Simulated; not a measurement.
# InBi: how the settings move a single-point run

How sensitive is a single-point run of InBi to its settings? A reference run comes first, then six runs with altered input. The cell is built on a prototype (zincblende) and needn't be the phase found in nature.

Method: reference: DFT, PBEsol, plane waves, PAW.

2 further runs of the same task are left out: 2 that didn't finish.

### Step 1. Starting point

It takes space group F-43m (No. 216, cubic). The conventional cell has a = 6.762 Å, b = 6.762 Å, c = 6.762 Å, α = 90.00°, β = 90.00°, γ = 90.00°. Around In (site symmetry -43m) lie 4 Bi at 2.93 Å. Bi (site symmetry -43m) has 4 In at 2.93 Å as nearest neighbours.

Structure file:

```cif
data_structure
_symmetry_space_group_name_H-M 'P 1'
_symmetry_Int_Tables_number 1
_cell_length_a 4.7811
_cell_length_b 4.7811
_cell_length_c 4.7811
_cell_angle_alpha 60.000
_cell_angle_beta 60.000
_cell_angle_gamma 60.000
_cell_volume 77.28
loop_
_atom_site_label
_atom_site_type_symbol
_atom_site_fract_x
_atom_site_fract_y
_atom_site_fract_z
_atom_site_occupancy
In1 In 0.00000 0.00000 0.00000 1
Bi1 Bi 0.25000 0.25000 0.25000 1
```

### Step 2. Baseline

input.yaml reads:

```yaml
crystal:
  lattice:
    - [0.0, 3.3807788099, 3.3807788099]
    - [3.3807788099, 0.0, 3.3807788099]
    - [3.3807788099, 3.3807788099, 0.0]
  atoms:
    - { symbol: In, position: [0.0, 0.0, 0.0] }
    - { symbol: Bi, position: [0.25, 0.25, 0.25] }
kpoints:
  mp_grid: { grid: [4, 4, 4] }
hamiltonian:
  xc: pbesol
scf:
  occupations: { method: fermi_dirac, width: 0.02 }
  n_extra_bands: 4
output:
  forces: true
  stress: true
  eigenvalues: true
```

The run is started by

```
$ dft run input.yaml --threads 4 --pin off --max-ram 3686MiB --backend cpu --events-out ev --progress --plain --runs-dir out
```

What it wrote, shortened:

```text
Warning: RAYON_NUM_THREADS=4 ignored (pool sized by the plan → 4); use --threads N
scf.n_extra_bands = 4 over 14 filled bands (N_el = 28.0): the run solves 18 bands
[...]
Pseudopotentials: kind: paw
Pseudopotential: In, paw, valence charge 13, recommended cutoff 420 eV (normal), In.paw
Pseudopotential: Bi, paw, valence charge 15, recommended cutoff 420 eV (normal), Bi.paw
Functional definition: PBEsol
[...]
Crystal: 2 atoms, lattice volume = 77.282 Å³
Basis set: ecut = 420 eV, 1459 PW (Γ), exchange–correlation on 64×64×64 points (8 copies of the dense FFT grid, shifted against one another)
Bands: 18, of which v1, the nominal top of the filled ones, is band 14 counted from 1 (13 counted from 0)
Symmetry: 24 space group operations
Space group: F-43m (ITA 216), of the structure as read, at distance tolerance 4.3e-5 Å
k-points: 8 of 64 (time reversal used)
[...]
SCF iter   1: F=—  HF=-17767.150790 eV  |F-HF|=—  |Δ(HF+E_count)|=         —  Δρ=2.33e-3  dr2=4.57e-3  ethr=1.77e-3  ⟨swp⟩=6.2  Hψ=740  notcnv=0
[...]
SCF iter   6: F=-17767.148511 eV  HF=-17767.148511 eV  |F-HF|=5.74e-8  |Δ(HF+E_count)|=   1.01e-7  Δρ=9.29e-6  dr2=6.57e-8  ethr=3.57e-10  ⟨swp⟩=4.5  Hψ=659  notcnv=0
[...]
SCF converged after 6 iterations
Free energy (F): -17767.148511 eV
[...]
E sigma→0 (E₀):  -17767.147645 eV
Entropy (-TS):   -0.001733 eV (-0.867 meV/atom)
Fermi energy:    6.648150 eV
[...]
--- Forces (eV/Å), atoms counted from 1 ---
  atom   1  In     0.00000000    -0.00000000     0.00000000
  atom   2  Bi    -0.00000000     0.00000000    -0.00000000
[...]
--- Stress (GPa, compression-positive) ---
       -0.159476      -0.000000      -0.000000
        0.000000      -0.159476       0.000000
       -0.000000       0.000000      -0.159476
  P = ⅓ Tr σ = -0.1595 GPa (-1.595 kbar)
--- Band table (eV; the first three rows and the last of 8) ---
  k-point 0: bands = ["-15.5246", "-15.5246", "-15.5246", "-15.4972", "-15.4972", "-7.7276", "-7.7276", "-7.7276", "-7.6667", "-7.6667", "-4.6924", "4.9224", "6.8799", "6.8799", "6.8799", "9.6845", "9.6845", "9.6845"]
[...]
```

Run time: 0.63 s. Hardware: 4 threads of an Arm CPU, shared host; peak memory 0.35 GiB.

### Step 3. Variant: mp_grid.grid [2, 2, 2]

Changes to input.yaml since step 2:

```diff
@@ -9,3 +9,3 @@
 kpoints:
-  mp_grid: { grid: [4, 4, 4] }
+  mp_grid: { grid: [2, 2, 2] }
 hamiltonian:
```

The run is started by

```
$ dft run input.yaml --threads 4 --pin off --max-ram 3686MiB --backend cpu --events-out ev --progress --plain --runs-dir out
```

What it wrote, shortened:

```text
Warning: RAYON_NUM_THREADS=4 ignored (pool sized by the plan → 4); use --threads N
scf.n_extra_bands = 4 over 14 filled bands (N_el = 28.0): the run solves 18 bands
[...]
[... 4 set-up lines as earlier in the session ...]
[...]
Crystal: 2 atoms, lattice volume = 77.282 Å³
Basis set: ecut = 420 eV, 1459 PW (Γ), exchange–correlation on 64×64×64 points (8 copies of the dense FFT grid, shifted against one another)
Bands: 18, of which v1, the nominal top of the filled ones, is band 14 counted from 1 (13 counted from 0)
[... 2 set-up lines as earlier in the session ...]
k-points: 3 of 8
[...]
SCF iter   1: F=—  HF=-17765.628312 eV  |F-HF|=—  |Δ(HF+E_count)|=         —  Δρ=5.10e-3  dr2=1.40e-2  ethr=1.77e-3  ⟨swp⟩=6.3  Hψ=293  notcnv=0
[...]
SCF iter  10: F=-17765.626062 eV  HF=-17765.626062 eV  |F-HF|=4.74e-7  |Δ(HF+E_count)|=   1.88e-6  Δρ=7.73e-6  dr2=5.66e-8  ethr=3.57e-10  ⟨swp⟩=6.3  Hψ=258  notcnv=0
[...]
SCF converged after 10 iterations
Free energy (F): -17765.626062 eV
[...]
E sigma→0 (E₀):  -17765.619129 eV
Entropy (-TS):   -0.013867 eV (-6.934 meV/atom)
Fermi energy:    6.717258 eV
[...]
--- Forces (eV/Å), atoms counted from 1 ---
  atom   1  In    -0.00000000     0.00000000     0.00000000
  atom   2  Bi     0.00000000    -0.00000000    -0.00000000
[...]
--- Stress (GPa, compression-positive) ---
        5.249496       0.000000      -0.000000
       -0.000000       5.249496       0.000000
       -0.000000       0.000000       5.249496
  P = ⅓ Tr σ = 5.2495 GPa (52.495 kbar)
--- Band table (eV) ---
  k-point 0: bands = ["-15.4220", "-15.4220", "-15.4220", "-15.3950", "-15.3950", "-7.5203", "-7.5203", "-7.5203", "-7.4571", "-7.4571", "-4.6392", "5.0186", "6.9306", "6.9306", "6.9306", "9.7429", "9.7429", "9.7429"]
[...]
```

Run time: 0.47 s. Hardware: 4 threads of an Arm CPU, shared host; peak memory 0.32 GiB.

Changing the k-point mesh moves the energy by +761.2 meV/atom, and the pressure goes from -0.2 to 5.2 GPa. Sampling errors of the energy have no fixed sign.

### Step 4. Changing settings: occupations.width 0.5

Changes to input.yaml since step 2:

```diff
@@ -13,3 +13,3 @@
 scf:
-  occupations: { method: fermi_dirac, width: 0.02 }
+  occupations: { method: fermi_dirac, width: 0.5 }
   n_extra_bands: 4
```

The run is started by

```
$ dft run input.yaml --threads 4 --pin off --max-ram 3686MiB --backend cpu --events-out ev --progress --plain --runs-dir out
```

What it wrote, shortened:

```text
Warning: RAYON_NUM_THREADS=4 ignored (pool sized by the plan → 4); use --threads N
scf.n_extra_bands = 4 over 14 filled bands (N_el = 28.0): the run solves 18 bands
[...]
[... 4 set-up lines as earlier in the session ...]
[...]
Crystal: 2 atoms, lattice volume = 77.282 Å³
Basis set: ecut = 420 eV, 1459 PW (Γ), exchange–correlation on 64×64×64 points (8 copies of the dense FFT grid, shifted against one another)
Bands: 18, of which v1, the nominal top of the filled ones, is band 14 counted from 1 (13 counted from 0)
[... 2 set-up lines as earlier in the session ...]
k-points: 8 of 64 (time reversal used)
[...]
SCF iter   1: F=—  HF=-17767.498885 eV  |F-HF|=—  |Δ(HF+E_count)|=         —  Δρ=3.90e-3  dr2=1.73e-2  ethr=1.77e-3  ⟨swp⟩=5.0  Hψ=649  notcnv=0
[...]
SCF iter   8: F=-17767.495673 eV  HF=-17767.495673 eV  |F-HF|=2.86e-8  |Δ(HF+E_count)|=   4.86e-9  Δρ=3.10e-6  dr2=1.18e-8  ethr=3.57e-10  ⟨swp⟩=5.6  Hψ=612  notcnv=0
[...]
SCF converged after 8 iterations
Free energy (F): -17767.495673 eV
[...]
E sigma→0 (E₀):  -17767.117870 eV
Entropy (-TS):   -0.755607 eV (-377.803 meV/atom)
Fermi energy:    6.836216 eV
[...]
--- Forces (eV/Å), atoms counted from 1 ---
  atom   1  In     0.00000000     0.00000000    -0.00000000
  atom   2  Bi    -0.00000000    -0.00000000     0.00000000
[...]
--- Stress (GPa, compression-positive) ---
        0.973131       0.000000      -0.000000
        0.000000       0.973131       0.000000
       -0.000000       0.000000       0.973131
  P = ⅓ Tr σ = 0.9731 GPa (9.731 kbar)
--- Band table (eV; the first three rows and the last of 8) ---
  k-point 0: bands = ["-15.6271", "-15.6271", "-15.6271", "-15.5990", "-15.5990", "-7.7015", "-7.7015", "-7.7015", "-7.6383", "-7.6383", "-4.7582", "4.8971", "6.8269", "6.8269", "6.8269", "9.6724", "9.6724", "9.6724"]
[...]
```

Run time: 0.74 s. Hardware: 4 threads of an Arm CPU, shared host; peak memory 0.35 GiB.

Changing the smearing moves the energy by +14.9 meV/atom (σ→0 values), and the pressure goes from -0.2 to 1.0 GPa. Cost: 8 SCF cycles against 6.

### Step 5. A further run, with the input changed

Changes to input.yaml since step 2:

```diff
@@ -13,3 +13,3 @@
 scf:
-  occupations: { method: fermi_dirac, width: 0.02 }
+  occupations: { method: fixed }
   n_extra_bands: 4
```

The run is started by

```
$ dft run input.yaml --threads 4 --pin off --max-ram 3686MiB --backend cpu --events-out ev --progress --plain --runs-dir out
```

What it wrote, shortened:

```text
Warning: RAYON_NUM_THREADS=4 ignored (pool sized by the plan → 4); use --threads N
scf.n_extra_bands = 4 over 14 filled bands (N_el = 28.0): the run solves 18 bands
[...]
[... 4 set-up lines as earlier in the session ...]
[...]
Crystal: 2 atoms, lattice volume = 77.282 Å³
Basis set: ecut = 420 eV, 1459 PW (Γ), exchange–correlation on 64×64×64 points (8 copies of the dense FFT grid, shifted against one another)
Bands: 18, of which v1, the nominal top of the filled ones, is band 14 counted from 1 (13 counted from 0)
[... 2 set-up lines as earlier in the session ...]
k-points: 8 of 64 (time reversal used)
[...]
SCF iter   1: F=—  HF=-17767.134856 eV  |F-HF|=—  |Δ(HF+E_count)|=         —  Δρ=2.14e-3  dr2=4.05e-3  ethr=1.77e-3  ⟨swp⟩=5.0  Hψ=631  notcnv=0  defer=10
[...]
SCF iter   6: F=-17767.131899 eV  HF=-17767.131899 eV  |F-HF|=1.79e-9  |Δ(HF+E_count)|=   1.76e-7  Δρ=2.93e-6  dr2=6.28e-9  ethr=3.57e-10  ⟨swp⟩=8.6  Hψ=808  notcnv=0
WARN: a fill by count may have filled part of one level: at k-index 0 the highest filled band, 6.902533 eV, and the lowest empty band, 6.902533 eV, stand 4.441e-15 eV apart, within the solve's uncertainty, 3.162e-4 eV. If they are one level, whatever splits it, however little, can move [...]
SCF converged after 6 iterations
Free energy (F): -17767.131899 eV
[...]
E sigma→0 (E₀):  -17767.131899 eV
Fermi energy:    6.902533 eV
[...]
--- Forces (eV/Å), atoms counted from 1 ---
  atom   1  In     0.00000000    -0.00000000     0.00000000
  atom   2  Bi    -0.00000000     0.00000000     0.00000000
[...]
--- Stress (GPa, compression-positive) ---
       -0.261758       0.000000       0.000000
       -0.000000      -0.261758       0.000000
       -0.000000       0.000000      -0.261758
  P = ⅓ Tr σ = -0.2618 GPa (-2.618 kbar)
--- Band table (eV; the first three rows and the last of 8) ---
  k-point 0: bands = ["-15.4756", "-15.4756", "-15.4756", "-15.4482", "-15.4482", "-7.7425", "-7.7425", "-7.7425", "-7.6828", "-7.6828", "-4.6636", "4.9312", "6.9025", "6.9025", "6.9025", "9.6885", "9.6885", "9.6885"]
[...]
```

Run time: 0.7 s. Hardware: 4 threads of an Arm CPU, shared host; peak memory 0.35 GiB.

### Step 6. A look at that input

The run converged and reported no error, with warnings (band overlap at count, metallic iterate, unresolved pair at count). Its log warns: «a fill by count may have filled part of one level: at k-index 0 the highest filled band, 6.902533 eV, and the lowest empty band, 6.902533 eV, stand 4.441e-15 eV apart ...»

In the input, scf.occupations.method is fixed; scf.occupations.width is missing. What could go wrong: fixed occupations where they can't hold. The run converged, but that does not make its result sound.

The way back: set scf.occupations.method to fermi_dirac and scf.occupations.width to 0.02.

Changing the smearing moves the energy by +7.9 meV/atom (σ→0 values).

### Step 7. Changing settings: dr2_threshold 1.0e-12

Changes to input.yaml since step 2:

```diff
@@ -15,2 +15,4 @@
   n_extra_bands: 4
+  convergence: { dr2_threshold: 1.0e-12 }
+  max_iter: 71
 output:
```

The run is started by

```
$ dft run input.yaml --threads 4 --pin off --max-ram 3686MiB --backend cpu --events-out ev --progress --plain --runs-dir out
```

What it wrote, shortened:

```text
Warning: RAYON_NUM_THREADS=4 ignored (pool sized by the plan → 4); use --threads N
scf.n_extra_bands = 4 over 14 filled bands (N_el = 28.0): the run solves 18 bands
[...]
[... 4 set-up lines as earlier in the session ...]
[...]
Crystal: 2 atoms, lattice volume = 77.282 Å³
Basis set: ecut = 420 eV, 1459 PW (Γ), exchange–correlation on 64×64×64 points (8 copies of the dense FFT grid, shifted against one another)
Bands: 18, of which v1, the nominal top of the filled ones, is band 14 counted from 1 (13 counted from 0)
[... 2 set-up lines as earlier in the session ...]
k-points: 8 of 64 (time reversal used)
[...]
SCF iter   1: F=—  HF=-17767.150790 eV  |F-HF|=—  |Δ(HF+E_count)|=         —  Δρ=2.33e-3  dr2=4.57e-3  ethr=1.77e-3  ⟨swp⟩=6.2  Hψ=740  notcnv=0
[...]
SCF iter  10: F=-17767.148511 eV  HF=-17767.148511 eV  |F-HF|=7.28e-12  |Δ(HF+E_count)|=  7.28e-12  Δρ=1.74e-8  dr2=3.58e-13  ethr=1.00e-12  ⟨swp⟩=5.2  Hψ=685  notcnv=0
[...]
SCF converged after 10 iterations
Free energy (F): -17767.148511 eV
[...]
E sigma→0 (E₀):  -17767.147645 eV
Entropy (-TS):   -0.001733 eV (-0.867 meV/atom)
Fermi energy:    6.648040 eV
[...]
--- Forces (eV/Å), atoms counted from 1 ---
  atom   1  In     0.00000000     0.00000000     0.00000000
  atom   2  Bi    -0.00000000     0.00000000    -0.00000000
[...]
--- Stress (GPa, compression-positive) ---
       -0.159394       0.000000      -0.000000
       -0.000000      -0.159394       0.000000
       -0.000000       0.000000      -0.159394
  P = ⅓ Tr σ = -0.1594 GPa (-1.594 kbar)
--- Band table (eV; the first three rows and the last of 8) ---
  k-point 0: bands = ["-15.5250", "-15.5250", "-15.5250", "-15.4975", "-15.4975", "-7.7280", "-7.7280", "-7.7280", "-7.6672", "-7.6672", "-4.6925", "4.9222", "6.8798", "6.8798", "6.8798", "9.6845", "9.6845", "9.6845"]
[...]
```

Wall time 0.77 s (4 threads of an Arm CPU, shared host); peak memory 0.34 GiB.

With the changed convergence setting the energy agrees within 0.5 meV/atom. Cost: 10 SCF cycles against 6.

### Step 8. Variant: occupations.method cold, occupations.width 0.5

Changes to input.yaml since step 2:

```diff
@@ -13,3 +13,3 @@
 scf:
-  occupations: { method: fermi_dirac, width: 0.02 }
+  occupations: { method: cold, width: 0.5 }
   n_extra_bands: 4
```

The run is started by

```
$ dft run input.yaml --threads 4 --pin off --max-ram 3686MiB --backend cpu --events-out ev --progress --plain --runs-dir out
```

What it wrote, shortened:

```text
Warning: RAYON_NUM_THREADS=4 ignored (pool sized by the plan → 4); use --threads N
scf.n_extra_bands = 4 over 14 filled bands (N_el = 28.0): the run solves 18 bands
[...]
[... 4 set-up lines as earlier in the session ...]
[...]
Crystal: 2 atoms, lattice volume = 77.282 Å³
Basis set: ecut = 420 eV, 1459 PW (Γ), exchange–correlation on 64×64×64 points (8 copies of the dense FFT grid, shifted against one another)
Bands: 18, of which v1, the nominal top of the filled ones, is band 14 counted from 1 (13 counted from 0)
[... 2 set-up lines as earlier in the session ...]
k-points: 8 of 64 (time reversal used)
[...]
SCF converged after 7 iterations
Stability not checked: this state was not tested for a lower state beside it, because cold or Methfessel-Paxton smearing, or corrected tetrahedra, fill the levels in a way that the test cannot read (fill_not_monotonic; see scf.lower_state_search)
Free energy (F): -17767.129501 eV
[...]
E sigma→0 (E₀):  -17767.141904 eV
Entropy (-TS):   0.037209 eV (18.605 meV/atom)
Fermi energy:    6.624322 eV
[...]
--- Forces (eV/Å), atoms counted from 1 ---
  atom   1  In     0.00000000    -0.00000000    -0.00000000
  atom   2  Bi    -0.00000000     0.00000000     0.00000000
[...]
--- Stress (GPa, compression-positive) ---
       -0.223001       0.000000      -0.000000
        0.000000      -0.223001       0.000000
       -0.000000       0.000000      -0.223001
  P = ⅓ Tr σ = -0.2230 GPa (-2.230 kbar)
--- Band table (eV; the first three rows and the last of 8) ---
  k-point 0: bands = ["-15.5287", "-15.5287", "-15.5287", "-15.5013", "-15.5013", "-7.7285", "-7.7285", "-7.7285", "-7.6675", "-7.6675", "-4.6942", "4.9217", "6.8785", "6.8785", "6.8785", "9.6841", "9.6842", "9.6842"]
[...]
```

Wall time 0.66 s (4 threads of an Arm CPU, shared host); peak memory 0.34 GiB.

Changing the smearing moves the energy by +2.9 meV/atom (σ→0 values). Cost: 7 SCF cycles against 6.

### Step 9. Changing settings: ecutwfc 600

Changes to input.yaml since step 2:

```diff
@@ -19 +19,3 @@
   eigenvalues: true
+basis:
+  ecutwfc: 600
```

The run is started by

```
$ dft run input.yaml --threads 4 --pin off --max-ram 3686MiB --backend cpu --events-out ev --progress --plain --runs-dir out
```

What it wrote, shortened:

```text
Warning: RAYON_NUM_THREADS=4 ignored (pool sized by the plan → 4); use --threads N
scf.n_extra_bands = 4 over 14 filled bands (N_el = 28.0): the run solves 18 bands
[...]
[... 4 set-up lines as earlier in the session ...]
[...]
Crystal: 2 atoms, lattice volume = 77.282 Å³
Basis set: ecut = 600 eV, 2637 PW (Γ), exchange–correlation on 80×80×80 points (8 copies of the dense FFT grid, shifted against one another)
Bands: 18, of which v1, the nominal top of the filled ones, is band 14 counted from 1 (13 counted from 0)
[... 2 set-up lines as earlier in the session ...]
k-points: 8 of 64 (time reversal used)
[...]
SCF iter   1: F=—  HF=-17767.153052 eV  |F-HF|=—  |Δ(HF+E_count)|=         —  Δρ=2.46e-3  dr2=4.89e-3  ethr=1.77e-3  ⟨swp⟩=6.1  Hψ=772  notcnv=0
[...]
SCF iter   7: F=-17767.150974 eV  HF=-17767.150974 eV  |F-HF|=5.95e-9  |Δ(HF+E_count)|=   1.12e-7  Δρ=3.34e-6  dr2=7.22e-9  ethr=3.57e-10  ⟨swp⟩=6.2  Hψ=698  notcnv=0
[...]
SCF converged after 7 iterations
Free energy (F): -17767.150974 eV
[...]
E sigma→0 (E₀):  -17767.150108 eV
Entropy (-TS):   -0.001733 eV (-0.867 meV/atom)
Fermi energy:    6.647969 eV
[...]
--- Forces (eV/Å), atoms counted from 1 ---
  atom   1  In     0.00000000    -0.00000000    -0.00000000
  atom   2  Bi    -0.00000000     0.00000000    -0.00000000
[...]
--- Stress (GPa, compression-positive) ---
       -0.161441      -0.000000      -0.000000
       -0.000000      -0.161441       0.000000
       -0.000000       0.000000      -0.161441
  P = ⅓ Tr σ = -0.1614 GPa (-1.614 kbar)
--- Band table (eV; the first three rows and the last of 8) ---
  k-point 0: bands = ["-15.5263", "-15.5263", "-15.5263", "-15.4989", "-15.4989", "-7.7285", "-7.7285", "-7.7285", "-7.6676", "-7.6676", "-4.6925", "4.9223", "6.8796", "6.8796", "6.8796", "9.6842", "9.6842", "9.6842"]
[...]
```

Wall time 0.97 s (4 threads of an Arm CPU, shared host); peak memory 0.37 GiB.

Changing the cutoff moves the energy by -1.2 meV/atom. More plane waves (600 against 420 eV) lower the energy, so the reference carries about that much basis error.

### Step 10. All runs together

```
                                              run     ending         energy change  pressure (GPa)  gap (eV)  force (eV/Å)  cycles    time
                                        reference  converged                     0            -0.2      0.00          0.00       6  0.63 s
                        1: mp_grid.grid [2, 2, 2]  converged       +761.2 meV/atom             5.2      0.00          0.00      10  0.47 s
                         2: occupations.width 0.5  converged  +14.9 meV/atom (σ→0)             1.0      0.00          0.00       8  0.74 s
      3: occupations.method fixed, width left out  converged   +7.9 meV/atom (σ→0)            -0.3      0.00          0.00       6   0.7 s
                         4: dr2_threshold 1.0e-12  converged          0.0 meV/atom            -0.2      0.00          0.00      10  0.77 s
5: occupations.method cold, occupations.width 0.5  converged   +2.9 meV/atom (σ→0)            -0.2      0.00          0.00       7  0.66 s
                                   6: ecutwfc 600  converged         -1.2 meV/atom            -0.2      0.00          0.00       7  0.97 s
```

Residual by cycle in the longest SCF loop of each run; runs are numbered as in the table. The quantity is the density residual dr2, in eV.

```
cycle  reference    run 1    run 2    run 3    run 4    run 5    run 6
    1    0.00457    0.014   0.0173  0.00405  0.00457  0.00474  0.00489
    2    0.00167    0.011  0.00871   2.7e-4  0.00167  0.00194  0.00201
    3     2.1e-4  0.00539   8.8e-4   3.3e-5   2.1e-4   2.8e-4   1.9e-4
    4     1.4e-5  0.00342   4.0e-4   4.9e-6   1.4e-5   1.3e-4   1.1e-5
    5     1.3e-6   8.0e-4   3.7e-5   1.2e-7   1.3e-6   3.1e-5   1.2e-6
    6     6.6e-8   1.7e-4   1.2e-6   6.3e-9   6.6e-8   1.5e-6   2.3e-7
    7          -   3.9e-5   1.9e-7        -   1.8e-8   3.0e-8   7.2e-9
    8          -   4.9e-6   1.2e-8        -  2.3e-10        -        -
    9          -   3.1e-7        -        -  2.5e-11        -        -
   10          -   5.7e-8        -        -  3.6e-13        -        -
```

What this shows: Run 3 forced a fixed filling on bands that overlap, as the log warns, so it is not on the ground state.
